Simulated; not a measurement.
# Al3As2: candidate structures, part 2 of 4

Which of 2 starting structures gives the lowest energy for Al3As2? Each is relaxed alike.

DFT PBE, scalar-relativistic, plane waves, PAW. The steps go on from the part before.

## (4) The relaxation (candidate A)

The input, input.yaml:

```yaml
crystal:
  lattice:
    - [4.1754226045, 0.0, 0.0]
    - [-2.0877113023, 3.6160220471, 0.0]
    - [0.0, 0.0, 6.8809827378]
  atoms:
    - { symbol: Al, position: [0.0, 0.0, 0.0] }
    - { symbol: Al, position: [0.3333333333, 0.6666666667, 0.6283380424] }
    - { symbol: Al, position: [0.6666666667, 0.3333333333, 0.3716619576] }
    - { symbol: As, position: [0.3333333333, 0.6666666667, 0.2348851272] }
    - { symbol: As, position: [0.6666666667, 0.3333333333, 0.7651148728] }
basis:
  ecutwfc: 420
kpoints:
  mp_grid: { grid: [12, 12, 6] }
hamiltonian:
  xc: pbe
scf:
  occupations: { method: gaussian, width: 0.1 }
output:
  forces: true
  stress: true
  eigenvalues: true
relax:
  adjacent_minimum: "off"
  f_tol: 0.01
  max_steps: 80
  cell: { stress_tol: 0.05 }
```

On the command line:

```sh
> dft run input.yaml --threads 1 --pin off --max-ram 2560MiB --backend cpu --events-out ev --progress --plain --runs-dir out
```

The program printed:

```text
Warning: RAYON_NUM_THREADS=1 ignored (pool sized by the plan → 1); use --threads N
Engine: dft, x86_64-unknown-linux-gnu
Pseudopotentials: kind: paw
Pseudopotential: Al, paw, valence charge 3, recommended cutoff 420 eV (normal), Al.paw
Pseudopotential: As, paw, valence charge 15, recommended cutoff 420 eV (normal), As.paw
Functional definition: PBE
  parameter kappa = 0.804
  parameter beta = 0.06672455060314922
  exchange = pbe_x(kappa = kappa, mu = beta*pi^2/3)
  correlation = pbe_c(beta = beta)
Crystal: 5 atoms, lattice volume = 103.892 Å³
Basis set: ecut = 420 eV, 1997 PW (Γ), exchange–correlation on 60×60×96 points (8 copies of the dense FFT grid, shifted against one another)
Bands: 25, of which v1, the nominal top of the filled ones, is band 20 counted from 1 (19 counted from 0)
Symmetry: 12 space group operations
Space group: P-3m1 (ITA 164), of the structure as read, at distance tolerance 4.7e-5 Å
k-points: 100 of 864
Non-local potential: Al, projectors of the file, l = 0: 2, l = 1: 2, l = 2: 1
Non-local potential: As, projectors of the file, l = 0: 2, l = 1: 2, l = 2: 3, l = 3: 1
PAW form: soft (Blöchl's): semilocal exchange-correlation on the pseudo side does not see the compensation charge
PAW one-centre angular grid: Al, 110 points (default); XC on 64 Gauss nodes
PAW one-centre angular grid: As, 590 points (default); XC on 64 Gauss nodes
Initial density: superposition of atomic densities (neutral atoms: chi_scale 0, normalization atom), corrected by the library's trained network
Initial wavefunctions: pseudopotential atomic-orbital guess
Functional: x = pbe(κ = 0.804, μ = 0.2195149727645171), c = pbe(β = 0.06672455060314922)
SCF iter   1: F=—  HF=-11324.664742 eV  |F-HF|=—  |Δ(HF+E_count)|=         —  Δρ=2.26e-3  dr2=1.09e-2  ethr=1.77e-3  ⟨swp⟩=6.5  Hψ=12033  notcnv=0
preconditioner: auto → Kerker (q_TF=auto, 2.317 Å⁻¹)  [metal: Δε(μ)=0.005 eV  Ē_g=7.767 eV  σ=0.100 eV  W_gap=0.03  n_scr=22 (ndim 8)  ℏωp=15.9 eV  f_vac=0.000  D(μ)=2.16/eV (n_scr^D=10)]
SCF iter   2: F=—  HF=-11324.663127 eV  |F-HF|=—  |Δ(HF+E_count)|=   1.62e-3  Δρ=1.26e-3  dr2=2.99e-3  ethr=2.79e-5  ⟨swp⟩=1.0  Hψ=3302  notcnv=0
SCF iter   3: F=—  HF=-11324.662798 eV  |F-HF|=—  |Δ(HF+E_count)|=   3.29e-4  Δρ=3.34e-4  dr2=1.66e-4  ethr=7.66e-6  ⟨swp⟩=3.0  Hψ=4435  notcnv=0
SCF iter   4: F=—  HF=-11324.662697 eV  |F-HF|=—  |Δ(HF+E_count)|=   1.01e-4  Δρ=1.46e-4  dr2=1.81e-5  ethr=4.26e-7  ⟨swp⟩=2.0  Hψ=4382  notcnv=0
SCF iter   5: F=—  HF=-11324.662733 eV  |F-HF|=—  |Δ(HF+E_count)|=   3.54e-5  Δρ=2.67e-5  dr2=9.80e-7  ethr=4.63e-8  ⟨swp⟩=2.5  Hψ=3838  notcnv=0
SCF iter   6: F=-11324.662732 eV  HF=-11324.662732 eV  |F-HF|=2.39e-9  |Δ(HF+E_count)|=   2.46e-7  Δρ=7.14e-6  dr2=6.45e-8  ethr=2.56e-10  ⟨swp⟩=7.5  Hψ=11970  notcnv=0
SCF 1 converged in 6 iterations: F = -11324.662732 eV  dr2 = 6.45e-8
relax step   1: F+E_penalty+E_count = -11324.66273237 eV  Δ(F+E_penalty+E_count) = +0.000e0 eV  max|allowed force component| = 3.203e-2 eV/Å  Δτ_max = 0.0000 Å  P = +0.021 GPa  Ω = 103.892 Å³  (6 SCF iters, dr2 threshold 1.00e-7 eV, accepted)
Crystal: 5 atoms, lattice volume = 103.866 Å³
Initial density: handed on by an earlier stage of this run
Initial wavefunctions: those handed on with the density
iter 1 solved again at ethr=3.04e-7 eV; its pass at ethr=3.10e-3 eV (dr2=1.19e-4 eV) is discarded
SCF iter   1: F=—  HF=-11324.662959 eV  |F-HF|=—  |Δ(HF+E_count)|=         —  Δρ=1.72e-4  dr2=1.30e-4  ethr=3.04e-7  ⟨swp⟩=2.0  Hψ=11501  notcnv=0
preconditioner: auto → Kerker (q_TF=auto, 2.317 Å⁻¹)  [metal: Δε(μ)=0.027 eV  Ē_g=7.757 eV  σ=0.100 eV  W_gap=0.15  n_scr=22 (ndim 8)  ℏωp=15.9 eV  f_vac=0.000  D(μ)=2.15/eV (n_scr^D=10)]
SCF iter   2: F=—  HF=-11324.662945 eV  |F-HF|=—  |Δ(HF+E_count)|=   1.42e-5  Δρ=1.06e-4  dr2=5.13e-5  ethr=3.04e-7  ⟨swp⟩=1.0  Hψ=2504  notcnv=0
SCF iter   3: F=—  HF=-11324.662985 eV  |F-HF|=—  |Δ(HF+E_count)|=   4.02e-5  Δρ=1.59e-5  dr2=5.31e-7  ethr=1.32e-7  ⟨swp⟩=2.0  Hψ=2986  notcnv=0
SCF iter   4: F=—  HF=-11324.662985 eV  |F-HF|=—  |Δ(HF+E_count)|=   7.32e-8  Δρ=9.29e-6  dr2=1.87e-7  ethr=1.64e-10  ⟨swp⟩=5.5  Hψ=11429  notcnv=0
SCF iter   5: F=-11324.662985 eV  HF=-11324.662985 eV  |F-HF|=1.27e-8  |Δ(HF+E_count)|=   2.77e-8  Δρ=3.50e-6  dr2=4.30e-8  ethr=1.64e-10  ⟨swp⟩=2.4  Hψ=9416  notcnv=0
SCF 2 converged in 5 iterations: F = -11324.662985 eV  dr2 = 4.30e-8
relax step   2: F+E_penalty+E_count = -11324.66298511 eV  Δ(F+E_penalty+E_count) = -2.527e-4 eV  max|allowed force component| = 1.164e-2 eV/Å  Δτ_max = 0.0052 Å  P = +0.008 GPa  Ω = 103.866 Å³  energy of the carried Pulay correction = +5.177e-6 eV  (5 SCF iters, dr2 threshold 6.41e-8 eV, accepted)
Crystal: 5 atoms, lattice volume = 103.778 Å³
iter 1 solved again at ethr=3.07e-7 eV; its pass at ethr=3.10e-3 eV (dr2=1.20e-4 eV) is discarded
SCF iter   1: F=—  HF=-11324.663100 eV  |F-HF|=—  |Δ(HF+E_count)|=         —  Δρ=2.50e-4  dr2=1.26e-4  ethr=3.07e-7  ⟨swp⟩=2.0  Hψ=11671  notcnv=0
preconditioner: auto → Kerker (q_TF=auto, 2.318 Å⁻¹)  [metal: Δε(μ)=0.050 eV  Ē_g=7.757 eV  σ=0.100 eV  W_gap=0.27  n_scr=22 (ndim 8)  ℏωp=15.9 eV  f_vac=0.000  D(μ)=2.15/eV (n_scr^D=10)]
SCF iter   2: F=—  HF=-11324.663087 eV  |F-HF|=—  |Δ(HF+E_count)|=   1.24e-5  Δρ=1.46e-4  dr2=4.85e-5  ethr=3.07e-7  ⟨swp⟩=1.0  Hψ=2501  notcnv=0
SCF iter   3: F=—  HF=-11324.663144 eV  |F-HF|=—  |Δ(HF+E_count)|=   5.68e-5  Δρ=2.08e-5  dr2=7.17e-7  ethr=1.24e-7  ⟨swp⟩=2.0  Hψ=2994  notcnv=0
SCF iter   4: F=—  HF=-11324.663143 eV  |F-HF|=—  |Δ(HF+E_count)|=   8.90e-7  Δρ=1.17e-5  dr2=2.34e-7  ethr=1.84e-9  ⟨swp⟩=2.0  Hψ=4246  notcnv=0
SCF iter   5: F=—  HF=-11324.663143 eV  |F-HF|=—  |Δ(HF+E_count)|=   2.02e-8  Δρ=3.76e-6  dr2=3.89e-8  ethr=5.99e-10  ⟨swp⟩=2.9  Hψ=4543  notcnv=0
SCF iter   6: F=-11324.663143 eV  HF=-11324.663143 eV  |F-HF|=9.06e-10  |Δ(HF+E_count)|=   5.55e-9  Δρ=1.31e-6  dr2=2.90e-9  ethr=2.17e-11  ⟨swp⟩=4.0  Hψ=7690  notcnv=0
SCF 3 converged in 6 iterations: F = -11324.663143 eV  dr2 = 2.90e-9
relax step   3: F+E_penalty+E_count = -11324.66314332 eV  Δ(F+E_penalty+E_count) = -1.582e-4 eV  max|allowed force component| = 5.462e-3 eV/Å  Δτ_max = 0.0052 Å  P = -0.005 GPa  Ω = 103.778 Å³  energy of the carried Pulay correction = +2.279e-5 eV  (6 SCF iters, dr2 threshold 8.47e-9 eV, accepted)
[... from here on, the SCF cycles and remarks between the steps are left out ...]
relax step   4: F+E_penalty+E_count = -11324.66364009 eV  Δ(F+E_penalty+E_count) = -4.968e-4 eV  max|allowed force component| = 1.890e-2 eV/Å  Δτ_max = 0.0124 Å  P = -0.006 GPa  Ω = 103.599 Å³  energy of the carried Pulay correction = +5.891e-5 eV  (7 SCF iters, dr2 threshold 1.47e-8 eV, accepted)
relax step   5: F+E_penalty+E_count = -11324.66595976 eV  Δ(F+E_penalty+E_count) = -2.320e-3 eV  max|allowed force component| = 3.392e-2 eV/Å  Δτ_max = 0.0153 Å  P = -0.029 GPa  Ω = 103.556 Å³  energy of the carried Pulay correction = +6.757e-5 eV  (5 SCF iters, dr2 threshold 2.24e-7 eV, accepted)
relax step   6: F+E_penalty+E_count = -11324.67447805 eV  Δ(F+E_penalty+E_count) = -8.518e-3 eV  max|allowed force component| = 1.197e-1 eV/Å  Δτ_max = 0.0478 Å  P = -0.082 GPa  Ω = 102.899 Å³  energy of the carried Pulay correction = +2.001e-4 eV  (6 SCF iters, dr2 threshold 5.00e-7 eV, accepted)
relax step   7: F+E_penalty+E_count = -11324.71978634 eV  Δ(F+E_penalty+E_count) = -4.531e-2 eV  max|allowed force component| = 2.394e-1 eV/Å  Δτ_max = 0.0589 Å  P = -0.310 GPa  Ω = 101.875 Å³  energy of the carried Pulay correction = +4.085e-4 eV  (6 SCF iters, dr2 threshold 5.00e-7 eV, accepted)
relax step   8: F+E_penalty+E_count = -11324.54545827 eV  Δ(F+E_penalty+E_count) = +1.743e-1 eV  max|allowed force component| = 1.474e0 eV/Å  Δτ_max = 0.1856 Å  P = +1.334 GPa  Ω = 97.404 Å³  energy of the carried Pulay correction = +1.344e-3 eV  (8 SCF iters, dr2 threshold 5.00e-7 eV, rejected (line search))
relax step   9: F+E_penalty+E_count = -11324.81436061 eV  Δ(F+E_penalty+E_count) = -9.457e-2 eV  max|allowed force component| = 1.464e-1 eV/Å  Δτ_max = 0.0586 Å  P = -0.360 GPa  Ω = 100.509 Å³  energy of the carried Pulay correction = +6.900e-4 eV  (11 SCF iters, accepted)
relax step  10: F+E_penalty+E_count = -11324.89538729 eV  Δ(F+E_penalty+E_count) = -8.103e-2 eV  max|allowed force component| = 1.120e-1 eV/Å  Δτ_max = 0.0319 Å  P = +0.013 GPa  Ω = 98.934 Å³  energy of the carried Pulay correction = +1.019e-3 eV  (7 SCF iters, dr2 threshold 5.00e-7 eV, accepted)
relax step  11: F+E_penalty+E_count = -11324.97789453 eV  Δ(F+E_penalty+E_count) = -8.251e-2 eV  max|allowed force component| = 1.697e-1 eV/Å  Δτ_max = 0.0606 Å  P = +0.118 GPa  Ω = 97.501 Å³  energy of the carried Pulay correction = +1.323e-3 eV  (7 SCF iters, dr2 threshold 5.00e-7 eV, accepted)
relax step  12: F+E_penalty+E_count = -11324.99582624 eV  Δ(F+E_penalty+E_count) = -1.793e-2 eV  max|allowed force component| = 1.733e-1 eV/Å  Δτ_max = 0.0719 Å  P = +1.078 GPa  Ω = 96.018 Å³  energy of the carried Pulay correction = +1.642e-3 eV  (7 SCF iters, dr2 threshold 5.00e-7 eV, accepted)
relax step  13: F+E_penalty+E_count = -11325.00057699 eV  Δ(F+E_penalty+E_count) = -4.751e-3 eV  max|allowed force component| = 1.342e-1 eV/Å  Δτ_max = 0.0491 Å  P = -0.243 GPa  Ω = 98.107 Å³  energy of the carried Pulay correction = +1.194e-3 eV  (6 SCF iters, dr2 threshold 5.00e-7 eV, accepted)
relax step  14: F+E_penalty+E_count = -11325.00623098 eV  Δ(F+E_penalty+E_count) = -5.654e-3 eV  max|allowed force component| = 8.976e-3 eV/Å  Δτ_max = 0.0196 Å  P = +0.164 GPa  Ω = 97.317 Å³  energy of the carried Pulay correction = +1.362e-3 eV  (6 SCF iters, dr2 threshold 5.00e-7 eV, accepted)
relax step  15: F+E_penalty+E_count = -11325.00629445 eV  Δ(F+E_penalty+E_count) = -6.347e-5 eV  max|allowed force component| = 4.373e-3 eV/Å  Δτ_max = 0.0016 Å  P = -0.032 GPa  Ω = 97.616 Å³  energy of the carried Pulay correction = +1.298e-3 eV  (5 SCF iters, dr2 threshold 7.73e-8 eV, accepted)
relax step  16: F+E_penalty+E_count = -11325.01689824 eV  Δ(F+E_penalty+E_count) = -1.060e-2 eV  max|allowed force component| = 5.804e-3 eV/Å  Δτ_max = 0.0000 Å  P = +0.100 GPa  Ω = 97.616 Å³  stress off target by 4.12e-1 GPa  SCF on the basis re-selected at this cell (its energy is not comparable with the rows above)  (7 SCF iters)
relax step  17: F+E_penalty+E_count = -11325.01784973 eV  Δ(F+E_penalty+E_count) = -9.515e-4 eV  max|allowed force component| = 9.907e-3 eV/Å  Δτ_max = 0.0055 Å  P = -0.057 GPa  Ω = 97.757 Å³  energy of the carried Pulay correction = -3.284e-5 eV  (5 SCF iters, dr2 threshold 4.25e-7 eV, accepted)
relax step  18: F+E_penalty+E_count = -11325.01791832 eV  Δ(F+E_penalty+E_count) = -6.859e-5 eV  max|allowed force component| = 2.069e-3 eV/Å  Δτ_max = 0.0012 Å  P = +0.001 GPa  Ω = 97.682 Å³  energy of the carried Pulay correction = -1.672e-5 eV  (5 SCF iters, dr2 threshold 1.41e-8 eV, accepted)
Basis set: ecut = 420 eV, 1923 PW (Γ), exchange–correlation on 50×50×108 points (8 copies of the dense FFT grid, shifted against one another)
iter 1 solved again at ethr=1.18e-8 eV; its pass at ethr=3.10e-3 eV (dr2=4.61e-6 eV) is discarded
SCF iter   1: F=—  HF=-11325.017912 eV  |F-HF|=—  |Δ(HF+E_count)|=         —  Δρ=7.13e-6  dr2=1.28e-8  ethr=1.18e-8  ⟨swp⟩=3.3  Hψ=18349  notcnv=0
preconditioner: auto → Kerker (q_TF=auto, 2.341 Å⁻¹)  [metal: Δε(μ)=0.011 eV  Ē_g=7.842 eV  σ=0.100 eV  W_gap=0.06  n_scr=24 (ndim 8)  ℏωp=16.4 eV  f_vac=0.000  D(μ)=2.17/eV (n_scr^D=10)]
SCF iter   2: F=—  HF=-11325.017946 eV  |F-HF|=—  |Δ(HF+E_count)|=   3.42e-5  Δρ=3.79e-6  dr2=2.27e-9  ethr=3.28e-11  ⟨swp⟩=2.1  Hψ=3546  notcnv=0
SCF iter   3: F=—  HF=-11325.017946 eV  |F-HF|=—  |Δ(HF+E_count)|=   4.97e-8  Δρ=1.03e-6  dr2=5.27e-10  ethr=5.83e-12  ⟨swp⟩=2.0  Hψ=3394  notcnv=0
SCF iter   4: F=—  HF=-11325.017946 eV  |F-HF|=—  |Δ(HF+E_count)|=   2.79e-9  Δρ=2.35e-7  dr2=1.07e-10  ethr=1.35e-12  ⟨swp⟩=2.0  Hψ=3418  notcnv=0
SCF iter   5: F=-11325.017946 eV  HF=-11325.017946 eV  |F-HF|=2.18e-11  |Δ(HF+E_count)|=  9.09e-11  Δρ=7.55e-8  dr2=1.39e-11  ethr=1.00e-12  ⟨swp⟩=4.5  Hψ=8231  notcnv=0
SCF 19 converged in 5 iterations: F = -11325.017946 eV  dr2 = 1.39e-11
relax step  19: F+E_penalty+E_count = -11325.01794587 eV  Δ(F+E_penalty+E_count) = -2.755e-5 eV  max|allowed force component| = 2.071e-3 eV/Å  Δτ_max = 0.0000 Å  P = +0.001 GPa  Ω = 97.682 Å³  stress off target by 1.03e-2 GPa  SCF on the basis re-selected at this cell (its energy is not comparable with the rows above)  (5 SCF iters)
basis re-selected at this cell: Δ(F+E_penalty+E_count) = -2.755e-5 eV, ΔP = +0.000 GPa vs the last step (what re-selecting the basis moved, of the pressure what is left beyond the Pulay correction that the steps carried, after the strain that the cell walked since its last selection, with what the two solves' SCF thresholds leave and, on support functions, any second-order correction that the steps lacked; it is no measure of the basis error at this ecutwfc). The dense FFT grid was sized anew with the basis: this SCF ran on 25×25×54 points, the steps before it on 27×27×54, so part of this shift can come from that change (see relax.cell in the input reference). This SCF's stress stands 1.03e-2 GPa from its target on what of the cell is left free (relax.cell.stress_tol is 5.00e-2 GPa) and its largest allowed force component is 2.07e-3 eV/Å (relax.f_tol is 1.00e-2 eV/Å): within both
SCF converged after 5 iterations
Free energy (F): -11325.017946 eV
Harris-Foulkes:  -11325.017946 eV  (|F-HF|=2.18e-11)
Internal energy: -11325.007104 eV  (E = F + TS)
E sigma→0 (E₀):  -11325.012525 eV
Entropy (-TS):   -0.010842 eV (-2.168 meV/atom)
Fermi energy:    8.229135 eV
--- Per-component energies (eV) ---
  E_band       = -476.596986
  E_kinetic    = 272.533441
  E_local      = -4431.811270  (includes V_loc(G=0)·N_el)
  E_nonlocal   = -1310.113684
  E_hartree    = 2392.029656
  E_xc         = -276.827453
  E_vxc        = -244.478887  (∫ρ·V_xc dr)
  E_paw        = -5072.029415  (= ΣΔE_a)
  E_vpaw       = 453.214040  (= ΣTr[D̂ρ^β])
  E_aug_tail   = 0.000010  (compensation charges beyond the density's cutoff)
  E_ewald      = -2898.788390
  E_smearing   = -0.010842  (= −TS)
  E_closure    = -0.000000  (closes the sum)
  Σ components = -11325.017946   (vs F -11325.017946, Δ=0.00e0)
--- Forces (eV/Å), atoms counted from 1 ---
  atom   1  Al    -0.00000000    -0.00000000     0.00000000
  atom   2  Al    -0.00000000     0.00000000    -0.00123529
  atom   3  Al     0.00000000    -0.00000000     0.00123529
  atom   4  As     0.00000000     0.00000000    -0.00207125
  atom   5  As    -0.00000000    -0.00000000     0.00207125
  max |Σ_I F_I| component: 1.94e-17 eV/Å
--- Stress (GPa, compression-positive) ---
       -0.003460      -0.000000       0.000000
       -0.000000      -0.003460       0.000000
        0.000000       0.000000       0.010319
  P = ⅓ Tr σ = 0.0011 GPa (0.011 kbar)
--- Band table (eV; the first three rows and the last of 100) ---
  k-point 0: bands = ["-26.9196", "-26.9192", "-26.9180", "-26.9180", "-26.9173", "-26.9173", "-26.8865", "-26.8865", "-26.8863", "-26.8863", "-4.6818", "-3.5705", "0.3273", "5.0505", "5.3011", "7.8651", "7.8651", "8.2065", "8.2065", "10.8563", "11.1595", "11.9218", "11.9218", "12.4537", "12.4537"]
  k-point 1: bands = ["-26.9196", "-26.9192", "-26.9180", "-26.9180", "-26.9173", "-26.9173", "-26.8865", "-26.8865", "-26.8863", "-26.8863", "-4.6545", "-3.6325", "0.5176", "3.9430", "6.4780", "7.8855", "7.8855", "8.1858", "8.1858", "10.7933", "11.0832", "11.7409", "11.7409", "12.6856", "12.6856"]
  k-point 2: bands = ["-26.9196", "-26.9192", "-26.9180", "-26.9180", "-26.9173", "-26.9173", "-26.8865", "-26.8865", "-26.8863", "-26.8863", "-4.5907", "-3.7614", "1.0407", "2.8348", "7.7513", "7.9393", "7.9393", "8.1312", "8.1312", "10.3436", "11.0893", "11.5385", "11.5385", "12.9188", "12.9188"]
  k-point 99: bands = ["-26.9194", "-26.9188", "-26.9188", "-26.9177", "-26.9172", "-26.9172", "-26.8848", "-26.8846", "-26.8846", "-26.8845", "-2.2376", "-2.2376", "2.2960", "2.4939", "2.4939", "3.7048", "5.4312", "5.4312", "6.8073", "6.8073", "8.0502", "8.4805", "13.1931", "13.1931", "14.7680"]
--- Relaxed structure (17 steps of the walk, 16 accepted, 2 SCFs on fresh bases) ---
  F+E_penalty+E_count = -11325.01794587 eV   max|allowed force component| = 2.071e-3 eV/Å   (the final SCF, on the basis selected at the relaxed cell)
  cell:  # Å, volume = 97.6823 Å³
    - [3.7376859782269083, 2.584096966980926e-11, 1.0587538207007785e-17]
    - [-1.8688429891358331, 3.2369310085004717, 1.0587538207007551e-17]
    - [1.7447974621336125e-17, 3.022077853380856e-17, 8.073832928559472]
  atoms:
    - { symbol: Al, position: [5.138730913429078e-34, -7.484281821854172e-35, 1.0399291222015437e-19] }
    - { symbol: Al, position: [0.33333333333333337, 0.6666666666666666, 0.6240173119344018] }
    - { symbol: Al, position: [0.6666666666666666, 0.3333333333333333, 0.37598268806559787] }
    - { symbol: As, position: [0.3333333333333333, 0.6666666666666666, 0.19465114590146368] }
    - { symbol: As, position: [0.6666666666666666, 0.3333333333333333, 0.8053488540985363] }
```

Wall time 2.1 min (1 thread of Intel Xeon 6975P-C (Granite Rapids), shared host); peak memory 0.54 GiB.

Step by step:

```csv
step,energy from step 1 (eV/cell),largest force component (eV/Å),pressure (GPa),volume (Å³)
1,0.0000,0.0320,0.02,103.89
2,-0.0003,0.0116,0.01,103.87
3,-0.0004,0.0055,0.00,103.78
4,-0.0009,0.0189,-0.01,103.60
5,-0.0032,0.0339,-0.03,103.56
6,-0.0117,0.1197,-0.08,102.90
7,-0.0571,0.2394,-0.31,101.88
8,0.1173,1.4744,1.33,97.40
9,-0.1516,0.1464,-0.36,100.51
10,-0.2327,0.1120,0.01,98.93
11,-0.3152,0.1697,0.12,97.50
12,-0.3331,0.1733,1.08,96.02
13,-0.3378,0.1342,-0.24,98.11
14,-0.3435,0.0090,0.16,97.32
15,-0.3436,0.0044,-0.03,97.62
16,-0.3542,0.0058,0.10,97.62
17,-0.3551,0.0099,-0.06,97.76
18,-0.3552,0.0021,0.00,97.68
19,-0.3552,0.0021,0.00,97.68
```

Step 1 is the start. Steps 16, 19 each repeat the geometry before them on a plane-wave basis chosen anew, so the energy can jump there without any move. Step 8 was tried and not accepted.

|  | before | after | change |
| --- | --- | --- | --- |
| a (Å) | 4.175 | 3.738 | -10.5 % |
| b (Å) | 4.175 | 3.738 | -10.5 % |
| c (Å) | 6.881 | 8.074 | +17.3 % |
| volume (Å³/atom) | 20.78 | 19.54 | -6.0 % |
| shortest distance (Å) | 2.588 | 2.608 | +0.8 % |
| space group (0.01 Å) | P-3m1 | P-3m1 | same |

The run keeps the 12 symmetry operations of the start, so it could not have lowered the symmetry.

## (5) Changing settings: mp_grid.grid [4, 4, 2]

The input, input.yaml:

```yaml
crystal:
  lattice:
    - [3.7376859782, 0.0, 0.0]
    - [-1.8688429891, 3.2369310085, 0.0]
    - [0.0, 0.0, 8.0738329286]
  atoms:
    - { symbol: Al, position: [0.0, 0.0, 0.0] }
    - { symbol: Al, position: [0.3333333333, 0.6666666667, 0.6240173119] }
    - { symbol: Al, position: [0.6666666667, 0.3333333333, 0.3759826881] }
    - { symbol: As, position: [0.3333333333, 0.6666666667, 0.1946511459] }
    - { symbol: As, position: [0.6666666667, 0.3333333333, 0.8053488541] }
basis:
  ecutwfc: 420
kpoints:
  mp_grid: { grid: [4, 4, 2] }
hamiltonian:
  xc: pbe
scf:
  occupations: { method: gaussian, width: 0.1 }
output:
  forces: true
  eigenvalues: true
  stress: true
```

On the command line:

```sh
> dft run input.yaml --threads 1 --pin off --max-ram 2560MiB --backend cpu --events-out ev --progress --plain --runs-dir out
```

The program printed (excerpt; [...] marks lines left out):

```text
Warning: RAYON_NUM_THREADS=1 ignored (pool sized by the plan → 1); use --threads N
[...]
[... 4 set-up lines as earlier in the session ...]
[...]
Crystal: 5 atoms, lattice volume = 97.682 Å³
[...]
  atom   2  Al    -0.00000000    -0.00000000    -0.07375311
  atom   3  Al     0.00000000     0.00000000     0.07375311
  atom   4  As    -0.00000000     0.00000000    -0.01724483
  atom   5  As    -0.00000000    -0.00000000     0.01724483
[...]
--- Stress (GPa, compression-positive) ---
        2.976606      -0.000000      -0.000000
       -0.000000       2.976606       0.000000
       -0.000000       0.000000      -3.493666
  P = ⅓ Tr σ = 0.8198 GPa (8.198 kbar)
--- Band table (eV; the first three rows and the last of 8) ---
[... band rows left out ...]
[...]
```

Wall time 0.79 s (1 thread of Intel Xeon 6975P-C (Granite Rapids), shared host); peak memory 0.34 GiB.

| run | ending | energy change | pressure (GPa) | gap (eV) | force (eV/Å) | cycles | time |
| --- | --- | --- | --- | --- | --- | --- | --- |
| step 4 | converged | 0 | 0.0 | 0.00 | 0.00 | - | 2.1 min |
| variant | converged | +87.3 meV/atom | 0.8 | 0.00 | 0.07 | 7 | 0.79 s |

Changing the k-point mesh moves the energy by +87.3 meV/atom, and the pressure goes from 0.0 to 0.8 GPa and the largest force goes from 0.00 to 0.07 eV/Å. Sampling errors of the energy have no fixed sign. The variant is not converged in its settings.

## (6) Candidate B: anti-tetradymite type (R-3m, No. 166)

Symmetry: R-3m, No. 166, trigonal system. The conventional cell has a = 3.525 Å, b = 3.525 Å, c = 24.512 Å, α = 90.00°, β = 90.00°, γ = 120.00°. Al (site symmetry -3m) has 6 As at 2.61 Å as nearest neighbours. Around Al (site symmetry 3m) lie 3 As at 2.47 Å. Around As (site symmetry 3m) lie 6 Al at 2.47 to 2.61 Å.

```cif
data_structure
_symmetry_space_group_name_H-M 'P 1'
_symmetry_Int_Tables_number 1
_cell_length_a 8.4204
_cell_length_b 8.4204
_cell_length_c 8.4204
_cell_angle_alpha 24.166
_cell_angle_beta 24.166
_cell_angle_gamma 24.166
_cell_volume 87.94
loop_
_atom_site_label
_atom_site_type_symbol
_atom_site_fract_x
_atom_site_fract_y
_atom_site_fract_z
_atom_site_occupancy
Al1 Al 0.00000 0.00000 0.00000 1
Al2 Al 0.20950 0.20950 0.20950 1
Al3 Al 0.79050 0.79050 0.79050 1
As1 As 0.40000 0.40000 0.40000 1
As2 As 0.60000 0.60000 0.60000 1
```

(Part 2 of 4 ends here.)
